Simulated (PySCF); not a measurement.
# C3H9GaO: NMR shifts at several levels of theory

How much do the NMR shifts of C3H9GaO (`CCC[O][GaH2]`) depend on the level of theory, and what does each level cost?

Programs: PySCF 2.14.0, with density-fitted response routines of our own. Each step states its level of theory. These are calculated values for one molecule in the gas phase, unless marked as measured. Atoms are numbered from 0 throughout.

## (1) Starting geometry

14 atoms, charge 0, multiplicity 1; geometry from: GFN2-xTB. The atoms were then displaced at random by about 0.01 Å, so the start is not that level's minimum.

Bonds of the start (Å): C0–C1 1.50, C1–C2 1.52, C2–O3 1.46, O3–Ga4 1.68, C0–H5 1.11, C0–H6 1.10, C0–H7 1.09, C1–H8 1.11, C1–H9 1.09, C2–H10 1.10, C2–H11 1.08, Ga4–H12 1.58, Ga4–H13 1.52.

## (2) Geometry optimisation at PBE0-D3(BJ)/def2-SVP

Job settings and geometry (Å):

```
{"job": {"xc": "PBE0", "basis": "def2-SVP", "d3": "d3bj", "grid": 1, "shake": 0.01, "kind": "geom"}, "charge": 0, "multiplicity": 1}
C     -1.379530     0.742400    -0.028210
C     -1.028360    -0.709790     0.048140
C      0.121250    -1.059300    -0.885420
O      1.379520    -0.423310    -0.508480
Ga     2.287640     0.761580     0.257610
H     -1.712820     1.031960    -1.045490
H     -0.533530     1.390280     0.240840
H     -2.202330     0.996950     0.643490
H     -0.731010    -0.948600     1.093670
H     -1.881320    -1.327260    -0.214740
H      0.302010    -2.143650    -0.843270
H     -0.101440    -0.766590    -1.898320
H      1.717670     2.060840     0.956160
H      3.755110     0.379400     0.171290
```

On the command line:

```sh
$ OMP_NUM_THREADS=1 python probes_run.py task.json out
```

The driver reads the jobs from task.json and runs them one after another.

Output:

```text
step   0  E = -2118.93662256  max force = 0.061796
step   1  E = -2118.94601616  max force = 0.017024
step   2  E = -2118.94802028  max force = 0.007873
step   3  E = -2118.94857340  max force = 0.003956
step   4  E = -2118.94884764  max force = 0.005174
step   5  E = -2118.94942447  max force = 0.007074
step   6  E = -2118.94984301  max force = 0.003654
step   7  E = -2118.95034119  max force = 0.003078
step   8  E = -2118.95058486  max force = 0.003654
step   9  E = -2118.95084977  max force = 0.002152
step  10  E = -2118.95121386  max force = 0.002607
step  11  E = -2118.95136194  max force = 0.002050
step  12  E = -2118.95158778  max force = 0.001426
step  13  E = -2118.95170814  max force = 0.000754
step  14  E = -2118.95225316  max force = 0.003573
step  15  E = -2118.95244101  max force = 0.004190
step  16  E = -2118.95277935  max force = 0.003638
step  17  E = -2118.95309235  max force = 0.001680
step  18  E = -2118.95334782  max force = 0.001888
step  19  E = -2118.95366295  max force = 0.003397
step  20  E = -2118.95378125  max force = 0.002163
step  21  E = -2118.95383096  max force = 0.000795
step  22  E = -2118.95384914  max force = 0.000309
step  23  E = -2118.95384853  max force = 0.000240
optimisation converged
```

Wall time 3 min (1 thread of Arm Neoverse V1, shared host); peak memory 0.52 GiB.

Step by step:

```
step  energy from step 0 (eV)  largest force component (eV/Å)
   0                   0.0000                          3.1777
   1                  -0.2556                          0.8754
   2                  -0.3101                          0.4048
   3                  -0.3252                          0.2034
   4                  -0.3327                          0.2661
   5                  -0.3484                          0.3638
   6                  -0.3597                          0.1879
   7                  -0.3733                          0.1583
   8                  -0.3799                          0.1879
   9                  -0.3871                          0.1107
  10                  -0.3970                          0.1341
  11                  -0.4011                          0.1054
  12                  -0.4072                          0.0733
  13                  -0.4105                          0.0388
  14                  -0.4253                          0.1837
  15                  -0.4304                          0.2155
  16                  -0.4396                          0.1871
  17                  -0.4482                          0.0864
  18                  -0.4551                          0.0971
  19                  -0.4637                          0.1747
  20                  -0.4669                          0.1112
  21                  -0.4683                          0.0409
  22                  -0.4688                          0.0159
  23                  -0.4687                          0.0123
```

Close pairs (by a distance rule), those that changed most:

```
   bond  before (Å)  after (Å)  change (Å)
 O3–Ga4       1.678      1.785      +0.107
  C2–O3       1.459      1.400      -0.059
Ga4–H13       1.519      1.557      +0.038
 C2–H11       1.078      1.107      +0.029
  C0–C1       1.496      1.519      +0.023
  C1–H9       1.085      1.104      +0.019
Ga4–H12       1.581      1.567      -0.014
 C2–H10       1.100      1.109      +0.009
```

The final coordinates are the input of the step that follows.

```
                         at the end point                value
  point group (found at 0.08 Å tolerance)                   C1
rotational constants (GHz, main isotopes)  9.131, 1.268, 1.220
                        dipole moment (D)                 1.05
```

## (3) NMR shieldings: HF/pcSseg-1

Job settings and geometry (Å):

```
{"job": {"kind": "nmr", "xc": "HF", "basis": "pcSseg-1", "pop": false}, "charge": 0, "multiplicity": 1}
C     -1.727828     0.852276    -0.222682
C     -1.023300    -0.439075     0.157778
C      0.178333    -0.753924    -0.720412
O      1.124410     0.278082    -0.695345
Ga     2.658729     0.255748     0.216692
H     -2.137012     0.794844    -1.244391
H     -1.025626     1.698211    -0.196115
H     -2.562056     1.074243     0.459855
H     -0.682534    -0.387315     1.208058
H     -1.723901    -1.290574     0.103628
H      0.615936    -1.722294    -0.402423
H     -0.159911    -0.886790    -1.766169
H      2.986382    -1.074990     0.976376
H      3.466555     1.582609     0.110888
```

Method: GIAO HF/pcSseg-1 NMR shielding, non-relativistic, gas phase.

Output:

```text
final grid: 106472 points
cycle   1  E = -2116.5847913707  dE = -8.672e-02  |g| = 7.658e-01  |ddm| = 3.104e+00
cycle   2  E = -2116.6575739429  dE = -7.278e-02  |g| = 5.346e-01  |ddm| = 7.024e-01
cycle   3  E = -2116.6981539195  dE = -4.058e-02  |g| = 6.851e-02  |ddm| = 3.268e-01
cycle   4  E = -2116.6996159476  dE = -1.462e-03  |g| = 1.563e-02  |ddm| = 8.584e-02
cycle   5  E = -2116.6996834954  dE = -6.755e-05  |g| = 4.476e-03  |ddm| = 2.032e-02
cycle   6  E = -2116.6996885326  dE = -5.037e-06  |g| = 1.039e-03  |ddm| = 4.835e-03
cycle   7  E = -2116.6996888362  dE = -3.036e-07  |g| = 3.541e-04  |ddm| = 1.516e-03
cycle   8  E = -2116.6996888772  dE = -4.099e-08  |g| = 9.075e-05  |ddm| = 5.418e-04
cycle   9  E = -2116.6996888817  dE = -4.555e-09  |g| = 2.413e-05  |ddm| = 1.867e-04
cycle  10  E = -2116.6996888822  dE = -4.261e-10  |g| = 7.552e-06  |ddm| = 5.346e-05
converged SCF energy = -2116.6996888822

GIAO shielding tensors (ppm)
atom      isotropic    diamagn.    paramagn.     s11        s22        s33       span
  0 C      178.673     244.404     -65.731    166.017    180.597    189.403     23.386
  1 C      160.350     245.670     -85.320    147.959    157.902    175.189     27.230
  2 C      127.593     239.127    -111.534    105.509    116.502    160.768     55.259
  3 O      256.150     403.867    -147.716     99.805    283.720    384.924    285.119
  4 Ga    1549.288    2638.826   -1089.537   1453.295   1460.439   1734.131    280.836
  5 H       30.854      29.166       1.688     26.740     28.120     37.703     10.963
  6 H       29.969      29.937       0.032     24.553     30.376     34.978     10.426
  7 H       30.694      28.749       1.945     26.015     27.823     38.244     12.229
  8 H       30.658      31.918      -1.260     26.519     29.979     35.477      8.957
  9 H       30.589      30.721      -0.132     25.744     28.880     37.144     11.400
 10 H       28.075      30.790      -2.715     22.832     28.862     32.530      9.698
 11 H       28.143      29.702      -1.560     23.390     27.295     33.744     10.354
 12 H       26.987      28.422      -1.435     21.487     22.341     37.132     15.644
 13 H       27.084      28.170      -1.086     21.311     21.719     38.222     16.912
```

Wall time 7.6 s (1 thread of Arm Neoverse V1, shared host); peak memory 0.81 GiB.

The references, computed at this level on geometries of the same kind, shield at (ppm): 1H TMS 31.69, 13C TMS 190.8, 17O H2O 333.3, 71Ga GaH4- 1839. Their shielding less the atom's gives the shift. The references are single molecules in the gas phase, so shifts against H2O, NH3, PH3, H3PO4 or CFCl3 are not on the usual liquid scales and can be off by tens of ppm. Shifts against hydride references such as AlH4− lie on their own scale. Atoms listed in one row are averaged.

```
     atoms                         environment  σ (ppm)  δ (ppm)
        C2                 sp3 CH2 bonded to O    127.6     63.3
        C1                             sp3 CH2    160.4     30.5
        C0                       methyl carbon    178.7     12.2
  H12, H13        hydrogen on a Ga bonded to O    27.04     4.65
  H10, H11  hydrogen on an sp3 CH2 bonded to O    28.11     3.58
H5, H6, H7         hydrogen on a methyl carbon    30.51     1.18
    H8, H9              hydrogen on an sp3 CH2    30.62     1.06
        O3              oxygen bonded to C, Ga    256.1     77.2
       Ga4                 Ga bonded to O, 2 H     1549      290
```

## (4) Shielding tensors: LDA/pcSseg-1

Same as in step 3 but for these lines:

```diff
@@ -1,2 +1,2 @@
-{"job": {"kind": "nmr", "xc": "HF", "basis": "pcSseg-1", "pop": false}, "charge": 0, "multiplicity": 1}
+{"job": {"kind": "nmr", "xc": "LDA", "basis": "pcSseg-1", "pop": false}, "charge": 0, "multiplicity": 1}
 C     -1.727828     0.852276    -0.222682
```

Method: GIAO LDA/pcSseg-1 NMR shielding, non-relativistic, gas phase.

Output:

```text
coarse grid: 50384 points
cycle   1  E = -2114.6175285984  dE = -2.011e-01  |g| = 1.640e+00  |ddm| = 3.302e+00
cycle   2  E = -2111.7192543663  dE =  2.898e+00  |g| = 3.738e+00  |ddm| = 4.225e+00
cycle   3  E = -2114.6739149649  dE = -2.955e+00  |g| = 1.133e+00  |ddm| = 4.068e+00
cycle   4  E = -2114.9152575769  dE = -2.413e-01  |g| = 1.526e-01  |ddm| = 7.809e-01
cycle   5  E = -2114.9203662148  dE = -5.109e-03  |g| = 1.011e-01  |ddm| = 3.501e-01
cycle   6  E = -2114.9228825851  dE = -2.516e-03  |g| = 3.955e-02  |ddm| = 1.232e-01
cycle   7  E = -2114.9232066984  dE = -3.241e-04  |g| = 9.151e-03  |ddm| = 2.952e-02
cycle   8  E = -2114.9232262205  dE = -1.952e-05  |g| = 1.955e-03  |ddm| = 9.659e-03
cycle   9  E = -2114.9232269727  dE = -7.522e-07  |g| = 5.697e-04  |ddm| = 2.099e-03
final grid: 106472 points
cycle  10  E = -2114.9231238679  dE =  1.383e-07  |g| = 1.158e-03  |ddm| = 1.930e-03
cycle  11  E = -2114.9231221854  dE =  1.683e-06  |g| = 3.211e-03  |ddm| = 3.113e-03
cycle  12  E = -2114.9231241170  dE = -1.932e-06  |g| = 2.837e-04  |ddm| = 2.340e-03
cycle  13  E = -2114.9231241347  dE = -1.764e-08  |g| = 4.421e-05  |ddm| = 2.735e-04
cycle  14  E = -2114.9231241351  dE = -4.384e-10  |g| = 5.504e-06  |ddm| = 4.129e-05
converged SCF energy = -2114.9231241351

GIAO shielding tensors (ppm)
atom      isotropic    diamagn.    paramagn.     s11        s22        s33       span
  0 C      170.595     247.065     -76.469    153.585    173.349    184.852     31.266
  1 C      143.879     248.856    -104.978    127.699    141.230    162.707     35.008
  2 C      101.759     243.800    -142.041     73.515     87.441    144.322     70.806
  3 O      108.032     400.046    -292.014   -168.077    151.944    340.229    508.306
  4 Ga    1166.999    2639.541   -1472.542   1037.107   1148.770   1315.121    278.014
  5 H       30.182      28.574       1.608     26.398     27.475     36.674     10.276
  6 H       29.107      29.569      -0.462     23.920     29.581     33.820      9.900
  7 H       29.878      28.022       1.855     25.450     27.341     36.842     11.392
  8 H       29.538      31.345      -1.807     25.566     28.987     34.061      8.495
  9 H       29.228      29.831      -0.603     24.660     28.040     34.983     10.323
 10 H       26.064      29.744      -3.680     21.274     27.348     29.568      8.294
 11 H       26.462      28.854      -2.392     21.910     26.025     31.451      9.540
 12 H       24.604      27.296      -2.692     18.711     20.302     34.799     16.087
 13 H       24.859      27.145      -2.286     19.253     19.614     35.710     16.457
```

It took 19 s on 1 thread of Arm Neoverse V1, shared host; peak memory 0.73 GiB.

In short: δ C2 79.0, C1 36.8, C0 10.1, O3 234.7, H12 6.10, H10 4.57 ppm (means over like atoms).

## (5) Nuclear shieldings: PBE/pcSseg-1

Same as in step 4 but for these lines:

```diff
@@ -1,2 +1,2 @@
-{"job": {"kind": "nmr", "xc": "LDA", "basis": "pcSseg-1", "pop": false}, "charge": 0, "multiplicity": 1}
+{"job": {"kind": "nmr", "xc": "PBE", "basis": "pcSseg-1", "pop": false}, "charge": 0, "multiplicity": 1}
 C     -1.727828     0.852276    -0.222682
```

Method: GIAO PBE/pcSseg-1 NMR shielding, non-relativistic, gas phase.

Output:

```text
coarse grid: 50384 points
cycle   1  E = -2118.7669896525  dE = -2.076e-01  |g| = 1.572e+00  |ddm| = 3.315e+00
cycle   2  E = -2115.9445271102  dE =  2.822e+00  |g| = 3.644e+00  |ddm| = 4.202e+00
cycle   3  E = -2118.8392868134  dE = -2.895e+00  |g| = 1.057e+00  |ddm| = 4.019e+00
cycle   4  E = -2119.0529977697  dE = -2.137e-01  |g| = 1.464e-01  |ddm| = 7.599e-01
cycle   5  E = -2119.0572732745  dE = -4.276e-03  |g| = 8.884e-02  |ddm| = 3.087e-01
cycle   6  E = -2119.0591449254  dE = -1.872e-03  |g| = 3.581e-02  |ddm| = 1.071e-01
cycle   7  E = -2119.0594135393  dE = -2.686e-04  |g| = 7.901e-03  |ddm| = 2.666e-02
cycle   8  E = -2119.0594279435  dE = -1.440e-05  |g| = 1.692e-03  |ddm| = 8.009e-03
cycle   9  E = -2119.0594285341  dE = -5.906e-07  |g| = 4.750e-04  |ddm| = 1.936e-03
final grid: 106472 points
cycle  10  E = -2119.0593560665  dE =  4.422e-08  |g| = 9.316e-04  |ddm| = 2.020e-03
cycle  11  E = -2119.0593550317  dE =  1.035e-06  |g| = 2.508e-03  |ddm| = 2.490e-03
cycle  12  E = -2119.0593562344  dE = -1.203e-06  |g| = 2.105e-04  |ddm| = 1.850e-03
cycle  13  E = -2119.0593562453  dE = -1.095e-08  |g| = 3.387e-05  |ddm| = 2.222e-04
cycle  14  E = -2119.0593562456  dE = -2.751e-10  |g| = 4.542e-06  |ddm| = 3.236e-05
converged SCF energy = -2119.0593562456

GIAO shielding tensors (ppm)
atom      isotropic    diamagn.    paramagn.     s11        s22        s33       span
  0 C      168.035     246.113     -78.078    152.226    170.200    181.679     29.452
  1 C      143.291     248.110    -104.819    128.908    140.172    160.793     31.886
  2 C      103.588     243.263    -139.675     76.317     90.129    144.318     68.001
  3 O      122.422     400.444    -278.022   -131.460    166.599    332.128    463.588
  4 Ga    1251.819    2639.694   -1387.875   1159.014   1208.145   1388.299    229.285
  5 H       30.509      28.929       1.581     26.909     27.913     36.706      9.797
  6 H       29.490      30.106      -0.616     24.506     30.034     33.930      9.423
  7 H       30.237      28.330       1.907     26.015     27.799     36.897     10.881
  8 H       29.964      31.872      -1.908     26.170     29.476     34.246      8.076
  9 H       29.641      30.144      -0.503     25.281     28.466     35.177      9.895
 10 H       26.578      30.165      -3.587     21.809     27.768     30.156      8.347
 11 H       26.959      29.299      -2.340     22.466     26.508     31.903      9.437
 12 H       25.375      28.000      -2.625     19.549     21.005     35.569     16.020
 13 H       25.628      27.836      -2.208     20.040     20.387     36.458     16.418
```

It took 22 s on 1 thread of Arm Neoverse V1, shared host; peak memory 0.79 GiB.

Key values: δ C2 76.4, C1 36.7, C0 12.0, O3 212.2, H12 5.70, H10 4.43 ppm (means over like atoms).

## (6) Shielding tensors: BLYP/pcSseg-1

Same as in step 5 but for these lines:

```diff
@@ -1,2 +1,2 @@
-{"job": {"kind": "nmr", "xc": "PBE", "basis": "pcSseg-1", "pop": false}, "charge": 0, "multiplicity": 1}
+{"job": {"kind": "nmr", "xc": "BLYP", "basis": "pcSseg-1", "pop": false}, "charge": 0, "multiplicity": 1}
 C     -1.727828     0.852276    -0.222682
```

Level: GIAO BLYP/pcSseg-1 NMR shielding, non-relativistic, gas phase.

Output:

```text
coarse grid: 50384 points
cycle   1  E = -2119.2720224176  dE = -1.843e-01  |g| = 1.631e+00  |ddm| = 3.343e+00
cycle   2  E = -2116.0882763467  dE =  3.184e+00  |g| = 3.816e+00  |ddm| = 4.703e+00
cycle   3  E = -2119.3494421856  dE = -3.261e+00  |g| = 1.106e+00  |ddm| = 4.519e+00
cycle   4  E = -2119.5838409191  dE = -2.344e-01  |g| = 1.559e-01  |ddm| = 8.083e-01
cycle   5  E = -2119.5883761063  dE = -4.535e-03  |g| = 9.554e-02  |ddm| = 3.318e-01
cycle   6  E = -2119.5905802170  dE = -2.204e-03  |g| = 3.964e-02  |ddm| = 1.168e-01
cycle   7  E = -2119.5909090972  dE = -3.289e-04  |g| = 8.417e-03  |ddm| = 2.909e-02
cycle   8  E = -2119.5909255433  dE = -1.645e-05  |g| = 1.784e-03  |ddm| = 8.797e-03
cycle   9  E = -2119.5909261965  dE = -6.532e-07  |g| = 5.363e-04  |ddm| = 2.219e-03
final grid: 106472 points
cycle  10  E = -2119.5908257580  dE = -6.503e-09  |g| = 8.989e-04  |ddm| = 2.293e-03
cycle  11  E = -2119.5908249478  dE =  8.102e-07  |g| = 2.253e-03  |ddm| = 2.304e-03
cycle  12  E = -2119.5908259112  dE = -9.634e-07  |g| = 3.277e-04  |ddm| = 1.704e-03
cycle  13  E = -2119.5908259361  dE = -2.490e-08  |g| = 4.460e-05  |ddm| = 3.195e-04
cycle  14  E = -2119.5908259366  dE = -5.039e-10  |g| = 5.762e-06  |ddm| = 4.617e-05
converged SCF energy = -2119.5908259366

GIAO shielding tensors (ppm)
atom      isotropic    diamagn.    paramagn.     s11        s22        s33       span
  0 C      162.544     244.936     -82.392    146.460    164.582    176.590     30.131
  1 C      136.986     247.256    -110.270    122.262    133.867    154.829     32.567
  2 C       97.488     242.674    -145.186     70.208     83.945    138.312     68.104
  3 O      110.056     401.058    -291.002   -150.167    154.930    325.406    475.573
  4 Ga    1246.829    2639.504   -1392.675   1153.756   1210.898   1375.833    222.077
  5 H       30.638      29.025       1.613     27.217     28.146     36.552      9.334
  6 H       29.619      30.405      -0.787     24.807     30.244     33.805      8.998
  7 H       30.377      28.356       2.021     26.341     28.065     36.726     10.384
  8 H       30.127      32.132      -2.005     26.476     29.738     34.165      7.688
  9 H       29.795      30.089      -0.294     25.633     28.742     35.011      9.378
 10 H       26.748      30.268      -3.520     22.088     27.945     30.211      8.122
 11 H       27.114      29.419      -2.305     22.747     26.677     31.918      9.171
 12 H       25.557      28.285      -2.727     19.744     21.208     35.720     15.976
 13 H       25.805      28.124      -2.319     20.240     20.577     36.597     16.357
```

It took 22 s on 1 thread of Arm Neoverse V1, shared host; peak memory 0.97 GiB.

Key values: δ C2 77.8, C1 38.3, C0 12.8, O3 223.6, H12 5.68, H10 4.43 ppm (means over like atoms).

## (7) Nuclear shieldings: BP86/pcSseg-1

Same as in step 6 but for these lines:

```diff
@@ -1,2 +1,2 @@
-{"job": {"kind": "nmr", "xc": "BLYP", "basis": "pcSseg-1", "pop": false}, "charge": 0, "multiplicity": 1}
+{"job": {"kind": "nmr", "xc": "BP86", "basis": "pcSseg-1", "pop": false}, "charge": 0, "multiplicity": 1}
 C     -1.727828     0.852276    -0.222682
```

Method: GIAO BP86/pcSseg-1 NMR shielding, non-relativistic, gas phase.

Output:

```text
coarse grid: 50384 points
cycle   1  E = -2119.5801861950  dE = -2.045e-01  |g| = 1.570e+00  |ddm| = 3.315e+00
cycle   2  E = -2116.7753819303  dE =  2.805e+00  |g| = 3.643e+00  |ddm| = 4.080e+00
cycle   3  E = -2119.6560481185  dE = -2.881e+00  |g| = 1.042e+00  |ddm| = 3.900e+00
cycle   4  E = -2119.8647090963  dE = -2.087e-01  |g| = 1.490e-01  |ddm| = 7.529e-01
cycle   5  E = -2119.8688839918  dE = -4.175e-03  |g| = 8.847e-02  |ddm| = 3.065e-01
cycle   6  E = -2119.8707176169  dE = -1.834e-03  |g| = 3.615e-02  |ddm| = 1.058e-01
cycle   7  E = -2119.8709895216  dE = -2.719e-04  |g| = 8.275e-03  |ddm| = 2.634e-02
cycle   8  E = -2119.8710053720  dE = -1.585e-05  |g| = 1.781e-03  |ddm| = 8.030e-03
cycle   9  E = -2119.8710060632  dE = -6.912e-07  |g| = 4.881e-04  |ddm| = 2.002e-03
final grid: 106472 points
cycle  10  E = -2119.8708987891  dE =  1.628e-08  |g| = 9.256e-04  |ddm| = 2.078e-03
cycle  11  E = -2119.8708977720  dE =  1.017e-06  |g| = 2.457e-03  |ddm| = 2.430e-03
cycle  12  E = -2119.8708989283  dE = -1.156e-06  |g| = 2.289e-04  |ddm| = 1.795e-03
cycle  13  E = -2119.8708989409  dE = -1.263e-08  |g| = 3.673e-05  |ddm| = 2.354e-04
cycle  14  E = -2119.8708989412  dE = -3.156e-10  |g| = 4.695e-06  |ddm| = 3.507e-05
converged SCF energy = -2119.8708989412

GIAO shielding tensors (ppm)
atom      isotropic    diamagn.    paramagn.     s11        s22        s33       span
  0 C      167.595     246.462     -78.867    152.101    169.820    180.865     28.764
  1 C      143.234     248.504    -105.270    129.061    140.016    160.625     31.565
  2 C      103.198     243.468    -140.270     75.736     89.762    144.097     68.361
  3 O      123.124     400.625    -277.500   -130.461    168.555    331.279    461.740
  4 Ga    1241.748    2639.733   -1397.985   1147.781   1202.401   1375.062    227.281
  5 H       30.558      28.993       1.565     26.957     27.984     36.733      9.776
  6 H       29.551      30.199      -0.649     24.581     30.097     33.974      9.394
  7 H       30.303      28.375       1.929     26.099     27.854     36.957     10.859
  8 H       30.020      31.982      -1.962     26.249     29.540     34.272      8.022
  9 H       29.724      30.208      -0.484     25.379     28.534     35.258      9.879
 10 H       26.636      30.237      -3.601     21.866     27.826     30.217      8.350
 11 H       27.023      29.350      -2.327     22.551     26.578     31.941      9.390
 12 H       25.376      28.041      -2.666     19.563     21.010     35.555     15.991
 13 H       25.629      27.885      -2.255     20.046     20.401     36.441     16.395
```

It took 22 s on 1 thread of Arm Neoverse V1, shared host; peak memory 0.97 GiB.

This run: δ C2 76.5, C1 36.5, C0 12.1, O3 209.4, H12 5.76, H10 4.44 ppm (means over like atoms).

(Continued in part 2 of 2.)
